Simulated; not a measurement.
# SiH4 (SMILES [SiH4]) at revPBE/3-21G

What is the electronic atomisation energy of SiH4 at revPBE/3-21G? 

The results are computed with an electronic-structure code.

53 further runs of the same task are left out: 2 that didn't finish, 51 set aside as unsound or not needed.

## (1) The molecule

SiH4: 5 atoms, total charge 0, spin state singlet. As SMILES, `[SiH4]`. The coordinates come from a PBE0-D4/def2-TZVP relaxation.

Bond lengths: Si1–H2 1.485 Å, Si1–H3 1.485 Å, Si1–H4 1.485 Å, Si1–H5 1.485 Å. Angles: H2–Si1–H3 109.5°, H2–Si1–H4 109.5°, H2–Si1–H5 109.5°, H3–Si1–H4 109.5°, H3–Si1–H5 109.5°, H4–Si1–H5 109.5°.

## (2) A single-point energy at revPBE/3-21G

Contents of in.yaml:

```yaml
basis:
  gaussian: {orbitals: 3-21G.json}
crystal:
  periodic: [false, false, false]
  atoms:
    - {symbol: Si, position_ang: [-0.000000, 0.000000, -0.000100]}
    - {symbol: H, position_ang: [0.967600, -0.688400, 0.890900]}
    - {symbol: H, position_ang: [-1.331000, 0.044900, 0.656000]}
    - {symbol: H, position_ang: [-0.105100, -0.740300, -1.282600]}
    - {symbol: H, position_ang: [0.468500, 1.383800, -0.264200]}
accuracy: high
hamiltonian: {xc: {name: revPBE}}
```

The basis set 3-21G is read from a file made from the Basis Set Exchange's data (not shown).

On the command line:

```bash
$ dft run in.yaml --threads 1 --pin off --max-ram 2610MiB --events-out events.jsonl --progress --plain --runs-dir runs
```

What it wrote:

```text
Warning: RAYON_NUM_THREADS=1 ignored (pool sized by the plan → 1); use --threads N
Functional definition: revPBE
  name "revPBE"
  parameter kappa = 1.245
  parameter beta = 0.06672455060314922
  exchange = pbe_x(kappa = kappa, mu = beta*pi^2/3)
  correlation = pbe_c(beta = beta)
426 factors; integrals over basis functions are off by at most 2.7e-9 eV
mean field evaluation 1: about -7898.0759 eV, gradient 7.6e0 eV
mean field evaluation 2: about -7898.3053 eV, gradient 2.0e0 eV
mean field evaluation 4: about -7898.3223 eV, gradient 6.1e-2 eV
mean field evaluation 8: about -7898.3115 eV, gradient 5.1e-5 eV
mean field -7898.31153465 eV, -290.2575952305 hartree, gradient 8.5e-8 eV, S^2 0.000000; 0 other end points of the search recorded, 0 dependent functions left out
reference -7898.31153785 eV, -290.2575953481 hartree; 9, 9 occupied and 12, 12 virtual orbitals, 426 factors
Total energy: -7898.31153785 eV, -290.2575953481 hartree
```

It took 0.7 s on 1 thread of Arm Neoverse V1, shared host.

## (3) The H atom, same level

Contents of job.yaml:

```yaml
crystal:
  periodic: [false, false, false]
  atoms:
    - symbol: H
      position_ang: [0.000000, 0.000000, 0.000000]
basis:
  gaussian:
    orbitals: 3-21G.json
total_charge: 0
magnetization:
  spin_polarized: true
  initial_magnetization: 1
hamiltonian:
  xc: {name: revPBE}
accuracy: high
```

The basis set 3-21G is read from a file made from the Basis Set Exchange's data (not shown).

On the command line:

```bash
$ dft run job.yaml --threads 1 --pin off --max-ram 2610MiB --events-out events.jsonl --progress --plain --runs-dir runs
```

What it wrote:

```text
Warning: RAYON_NUM_THREADS=1 ignored (pool sized by the plan → 1); use --threads N
Functional definition: revPBE
  name "revPBE"
  parameter kappa = 1.245
  parameter beta = 0.06672455060314922
  exchange = pbe_x(kappa = kappa, mu = beta*pi^2/3)
  correlation = pbe_c(beta = beta)
3 factors; integrals over basis functions are off by at most 1.3e-8 eV
mean field evaluation 1: about -13.5784 eV, gradient 2.1e-2 eV
mean field evaluation 2: about -13.5774 eV, gradient 4.2e-2 eV
mean field evaluation 4: about -13.5774 eV, gradient 4.3e-8 eV
mean field evaluation 8: about -13.5774 eV, gradient 7.4e-12 eV
mean field -13.57742983 eV, -0.4989613431 hartree, gradient 2.4e-9 eV, S^2 0.750000; 0 other end points of the search recorded, 0 dependent functions left out
reference -13.57743101 eV, -0.4989613865 hartree; 1, 0 occupied and 1, 2 virtual orbitals, 3 factors
Total energy: -13.57743101 eV, -0.4989613865 hartree
```

It took 0.1 s on 1 thread of Arm Neoverse V1, shared host.

## (4) The Si atom, same level

Contents of molecule.yaml:

```yaml
crystal:
  periodic: [false, false, false]
  atoms:
    - {symbol: Si, position_ang: [0.000000, 0.000000, 0.000000]}
basis:
  gaussian:
    orbitals: 3-21G.json
magnetization:
  spin_polarized: true
  initial_magnetization: 2
hamiltonian:
  xc: {name: revPBE}
accuracy: high
```

The basis set 3-21G is read from a file made from the Basis Set Exchange's data (not shown).

Run the same way, it converges to -287.78619 Eh (log not shown).

## (5) Outcome

At revPBE/3-21G:

```
                     quantity          value
       molecule: total energy  -290.25760 Eh
         H atom: total energy    -0.49896 Eh
                 H atom: ⟨S²⟩          0.750
        Si atom: total energy  -287.78619 Eh
                Si atom: ⟨S²⟩          2.000
electronic atomisation energy      12.941 eV
```

**Reading.** Taking the molecule apart into free atoms costs 12.94 eV (298 kcal/mol), before zero-point energy and without spin-orbit coupling. The basis has no polarisation functions, which makes bonds too weak.
